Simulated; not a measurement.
# YbP: what the functional changes

How much do pressure and electronic structure of YbP hang on the functional? The cell is held and solved under LDA, PBEsol, r²SCAN. Some runs scale the volume too.

Program: an electronic-structure code. Level of theory: DFT, scalar-relativistic, functionals as named in each step. These are calculated values, not measurements.

1 further run of the same task is left out (set aside as unsound or not needed).

**1. Starting point**

It takes space group Fm-3m (No. 225, cubic). The conventional cell has a = 5.612 Å, b = 5.612 Å, c = 5.612 Å, α = 90.00°, β = 90.00°, γ = 90.00°. Around Yb (site symmetry m-3m) lie 6 P at 2.81 Å. P (site symmetry m-3m) is surrounded by 6 Yb at 2.81 Å.

As a file:

```cif
data_structure
_symmetry_space_group_name_H-M 'Fm-3m'
_symmetry_Int_Tables_number 225
_cell_length_a 5.6125
_cell_length_b 5.6125
_cell_length_c 5.6125
_cell_angle_alpha 90.000
_cell_angle_beta 90.000
_cell_angle_gamma 90.000
_cell_volume 176.79
loop_
_atom_site_label
_atom_site_type_symbol
_atom_site_symmetry_multiplicity
_atom_site_Wyckoff_symbol
_atom_site_fract_x
_atom_site_fract_y
_atom_site_fract_z
_atom_site_occupancy
Yb1 Yb 4 a 0.00000 0.00000 0.00000 1
P1 P 4 b 0.50000 0.00000 0.00000 1
```

The file gives the conventional cell by its symmetry; the runs use the cell typed in the input.

Atoms are numbered in the order of the input: Yb1, P2.

**2. LDA, LAPW**

File input.yaml:

```yaml
crystal:
  lattice:
    - [0.0, 2.8062423462, 2.8062423462]
    - [2.8062423462, 0.0, 2.8062423462]
    - [2.8062423462, 2.8062423462, 0.0]
  atoms:
    - { symbol: Yb, position: [0.0, 0.0, 0.0] }
    - { symbol: P, position: [0.5, 0.5, 0.5] }
kpoints:
  mp_grid: { grid: [11, 11, 11] }
  band_path:
    path:
      - [0.0, 0.0, 0.0]
      - [0.5, 0.0, 0.5]
      - [0.625, 0.25, 0.625]
      - [0.375, 0.375, 0.75]
      - [0.0, 0.0, 0.0]
      - [0.5, 0.5, 0.5]
      - [0.5, 0.25, 0.75]
      - [0.5, 0.0, 0.5]
    npoints: 5
scf:
  occupations: { method: fermi_dirac, width: 0.03 }
hamiltonian:
  xc: lda
  pseudopotentials: { kind: all_electron, lapw: { basis_error: 0.001 } }
output:
  forces: true
  stress: true
  eigenvalues: true
```

The run is started by

```bash
$ dft run input.yaml --threads 1 --pin off --max-ram 2048MiB --backend cpu --events-out ev --progress --plain --runs-dir out
```

What it wrote (excerpt; [...] marks lines left out):

```text
LAPW: plane waves up to 7.852 Å⁻¹, error target 1.0e-3 eV per atom; small_component_spin mean_spin; P in spheres of 1.122 Å, 13 of its electrons in bands, Dirac shells []; Yb in spheres of 1.684 Å, 34 of its electrons in bands, Dirac shells []
[...]
Pseudopotentials: kind: all_electron
Pseudopotential: Yb, LAPW, valence charge 34, Koelling and Harmon's equation, gaussian nucleus
Pseudopotential: P, LAPW, valence charge 13, Koelling and Harmon's equation, gaussian nucleus
Functional definition: SPW92
[...]
Crystal: 2 atoms, lattice volume = 44.198 Å³
Basis set: ecut = 234.87141982817602 eV, 339 PW (Γ), exchange–correlation at level 2
Bands: 29, of which v1, the nominal top of the filled ones, is band 24 counted from 1 (23 counted from 0)
Symmetry: 48 space group operations
Space group: Fm-3m (ITA 225), of the structure as read, at distance tolerance 3.5e-5 Å
k-points: 56 of 1331
[...]
SCF iter   1: F=—  HF=-391596.654768 eV  |F-HF|=—  |Δ(HF+E_count)|=         —  Δρ=9.08e-2  dr2=6.91e0  ethr=1.47e-2  ⟨swp⟩=2.0  Hψ=9996  notcnv=0
[...]
the basis was enlarged: its passes take 1.7 MiB over the memory plan, 1 of 1 planned eigensolver slots
[...]
SCF iter  14: F=-391590.837769 eV  HF=-391590.837769 eV  |F-HF|=3.71e-8  |Δ(HF+E_count)|=   6.30e-7  Δρ=6.50e-6  dr2=3.27e-8  ethr=2.63e-9  ⟨swp⟩=2.0  Hψ=4732  notcnv=0
[...]
NSCF: frozen V_eff on 36 k-points
SCF converged after 14 iterations
Free energy (F): -391590.837769 eV
[...]
E sigma→0 (E₀):  -391590.832846 eV
Entropy (-TS):   -0.009846 eV (-4.923 meV/atom)
Fermi energy:    12.040632 eV
[...]
--- Forces (eV/Å), atoms counted from 1 ---
  atom   1  Yb    -0.00000000    -0.00000000    -0.00000000
  atom   2  P      0.00000000    -0.00000000    -0.00000000
[...]
--- Stress (GPa, compression-positive) ---
       -5.860266       0.000000       0.000000
        0.000000      -5.860266       0.000000
        0.000000       0.000000      -5.860266
  P = ⅓ Tr σ = -5.8603 GPa (-58.603 kbar)
--- Band table (eV; the first three rows and the last of 56) ---
[...]
```

Wall time 10 s (1 thread, shared host).

In short: pressure -5.86 GPa; no gap.

**3. LDA, PAW**

input.yaml: that of step 2 with these lines changed.

```diff
@@ -25,3 +25,3 @@
   xc: lda
-  pseudopotentials: { kind: all_electron, lapw: { basis_error: 0.001 } }
+  pseudopotentials: { kind: paw }
 output:
@@ -30 +30,6 @@
   eigenvalues: true
+  efg: { contact_densities: true }
+  write_density: true
+  write_potential: true
+  elf: true
+  volumetric_format: npy
```

The run is started by

```bash
$ dft run input.yaml --threads 1 --pin off --max-ram 2048MiB --backend cpu --events-out ev --progress --plain --runs-dir out
```

What it wrote (excerpt; [...] marks lines left out):

```text
Yb: output.efg is read without spin–orbit coupling, which moves field gradients at and beside such atoms by some per cent and up to a factor of two; PAW files take it under magnetization.noncollinear and magnetization.spin_orbit
[...]
Pseudopotentials: kind: paw
Pseudopotential: Yb, paw, valence charge 24, recommended cutoff 420 eV (normal)
Pseudopotential: P, paw, valence charge 5, recommended cutoff 420 eV (normal)
[... 1 set-up line as earlier in the session ...]
[...]
Crystal: 2 atoms, lattice volume = 44.198 Å³
Basis set: ecut = 420 eV, 869 PW (Γ)
Bands: 19, of which v1, the nominal top of the filled ones, is band 15 counted from 1 (14 counted from 0)
[... 2 set-up lines as earlier in the session ...]
k-points: 56 of 1331
[...]
  atom   1  Yb     0.00000000     0.00000000     0.00000000
  atom   2  P      0.00000000     0.00000000    -0.00000000
[...]
--- Stress (GPa, compression-positive) ---
       -5.867397      -0.000000       0.000000
       -0.000000      -5.867397      -0.000000
        0.000000      -0.000000      -5.867397
  P = ⅓ Tr σ = -5.8674 GPa (-58.674 kbar)
--- PAW observables at the nuclei: V_zz in 10²¹ V/m², potentials from the cell's mean, atoms counted from 1 ---
  atom   1  Yb V_zz =    +0.000000   η = 0.0000   by run symmetry: forbidden
            electrostatic potential = -13559.519861 V   contact ρ = 6404776.570357 e/Å³
  atom   2  P  V_zz =    +0.000000   η = 0.0000   by run symmetry: forbidden
            electrostatic potential = -1499.539939 V   contact ρ = 15881.012836 e/Å³
--- Band table (eV; the first three rows and the last of 56) ---
  k-point 0: bands = ["-40.2768", "-12.4086", "-12.4086", "-12.4086", "0.4826", "9.8823", "9.8823", "9.8823", "10.2722", "10.3151", "10.3151", "10.3151", "12.0728", "12.0728", "12.0728", "13.4215", "13.4215", "13.4215", "14.3402"]
[...]
```

Wall time 3.2 s (1 thread, shared host).

In short: pressure -5.87 GPa; no gap.

**4. PBEsol, LAPW**

input.yaml: that of step 3 with these lines changed.

```diff
@@ -24,4 +24,4 @@
 hamiltonian:
-  xc: lda
-  pseudopotentials: { kind: paw }
+  xc: pbesol
+  pseudopotentials: { kind: all_electron, lapw: { basis_error: 0.001 } }
 output:
@@ -30,6 +30 @@
   eigenvalues: true
-  efg: { contact_densities: true }
-  write_density: true
-  write_potential: true
-  elf: true
-  volumetric_format: npy
```

The run is started by

```bash
$ dft run input.yaml --threads 1 --pin off --max-ram 2048MiB --backend cpu --events-out ev --progress --plain --runs-dir out
```

What it wrote (excerpt; [...] marks lines left out):

```text
LAPW: plane waves up to 7.850 Å⁻¹, error target 1.0e-3 eV per atom; small_component_spin mean_spin; P in spheres of 1.121 Å, 13 of its electrons in bands, Dirac shells []; Yb in spheres of 1.685 Å, 34 of its electrons in bands, Dirac shells []
[...]
[... 3 set-up lines as earlier in the session ...]
Functional definition: PBEsol
[...]
Crystal: 2 atoms, lattice volume = 44.198 Å³
Basis set: ecut = 234.76153298503058 eV, 339 PW (Γ), exchange–correlation at level 2
Bands: 29, of which v1, the nominal top of the filled ones, is band 24 counted from 1 (23 counted from 0)
[... 2 set-up lines as earlier in the session ...]
k-points: 56 of 1331
[...]
the basis was enlarged: its passes take 2.6 MiB over the memory plan, 1 of 1 planned eigensolver slots
[...]
SCF iter  15: F=-391720.480936 eV  HF=-391720.480936 eV  |F-HF|=6.23e-9  |Δ(HF+E_count)|=   2.62e-8  Δρ=2.89e-6  dr2=5.63e-9  ethr=2.21e-10  ⟨swp⟩=2.0  Hψ=4733  notcnv=0
[...]
NSCF: frozen V_eff on 36 k-points
SCF converged after 15 iterations
Free energy (F): -391720.480936 eV
[...]
E sigma→0 (E₀):  -391720.475885 eV
Entropy (-TS):   -0.010103 eV (-5.052 meV/atom)
Fermi energy:    12.208266 eV
[...]
--- Forces (eV/Å), atoms counted from 1 ---
  atom   1  Yb     0.00000000    -0.00000000     0.00000000
  atom   2  P      0.00000000    -0.00000000    -0.00000000
[...]
--- Stress (GPa, compression-positive) ---
       -3.463567      -0.000000       0.000000
       -0.000000      -3.463567       0.000000
        0.000000       0.000000      -3.463567
  P = ⅓ Tr σ = -3.4636 GPa (-34.636 kbar)
--- Band table (eV; the first three rows and the last of 56) ---
[...]
```

Run time: 11 s. Hardware: 1 thread, shared host.

Read from it: pressure -3.46 GPa; no gap.

**5. PBEsol, PAW**

input.yaml: that of step 4 with these lines changed.

```diff
@@ -25,3 +25,3 @@
   xc: pbesol
-  pseudopotentials: { kind: all_electron, lapw: { basis_error: 0.001 } }
+  pseudopotentials: { kind: paw }
 output:
@@ -30 +30,6 @@
   eigenvalues: true
+  efg: { contact_densities: true }
+  write_density: true
+  write_potential: true
+  elf: true
+  volumetric_format: npy
```

The run is started by

```bash
$ dft run input.yaml --threads 1 --pin off --max-ram 2048MiB --backend cpu --events-out ev --progress --plain --runs-dir out
```

What it wrote (excerpt; [...] marks lines left out):

```text
Yb: output.efg is read without spin–orbit coupling, which moves field gradients at and beside such atoms by some per cent and up to a factor of two; PAW files take it under magnetization.noncollinear and magnetization.spin_orbit
[...]
[... 4 set-up lines as earlier in the session ...]
[...]
Crystal: 2 atoms, lattice volume = 44.198 Å³
Basis set: ecut = 420 eV, 869 PW (Γ), exchange–correlation on 54×54×54 points (8 copies of the dense FFT grid, shifted against one another)
Bands: 19, of which v1, the nominal top of the filled ones, is band 15 counted from 1 (14 counted from 0)
[... 2 set-up lines as earlier in the session ...]
k-points: 56 of 1331
[...]
  atom   1  Yb     0.00000000     0.00000000    -0.00000000
  atom   2  P      0.00000000    -0.00000000     0.00000000
[...]
--- Stress (GPa, compression-positive) ---
       -3.470114       0.000000      -0.000000
       -0.000000      -3.470114       0.000000
       -0.000000      -0.000000      -3.470114
  P = ⅓ Tr σ = -3.4701 GPa (-34.701 kbar)
--- PAW observables at the nuclei: V_zz in 10²¹ V/m², potentials from the cell's mean, atoms counted from 1 ---
  atom   1  Yb V_zz =    +0.000000   η = 0.0000   by run symmetry: forbidden
            electrostatic potential = -13559.196284 V   contact ρ = 6420827.406434 e/Å³
  atom   2  P  V_zz =    -0.000000   η = 0.0000   by run symmetry: forbidden
            electrostatic potential = -1499.198924 V   contact ρ = 15963.025591 e/Å³
--- Band table (eV; the first three rows and the last of 56) ---
  k-point 0: bands = ["-40.1169", "-12.2403", "-12.2403", "-12.2403", "0.6186", "10.0548", "10.0548", "10.0548", "10.4496", "10.4907", "10.4907", "10.4907", "12.2288", "12.2288", "12.2288", "13.6278", "13.6278", "13.6278", "14.5428"]
[...]
```

It took 3.4 s on 1 thread, shared host.

This run gives: pressure -3.47 GPa; no gap.

[end of part 1 of 2]
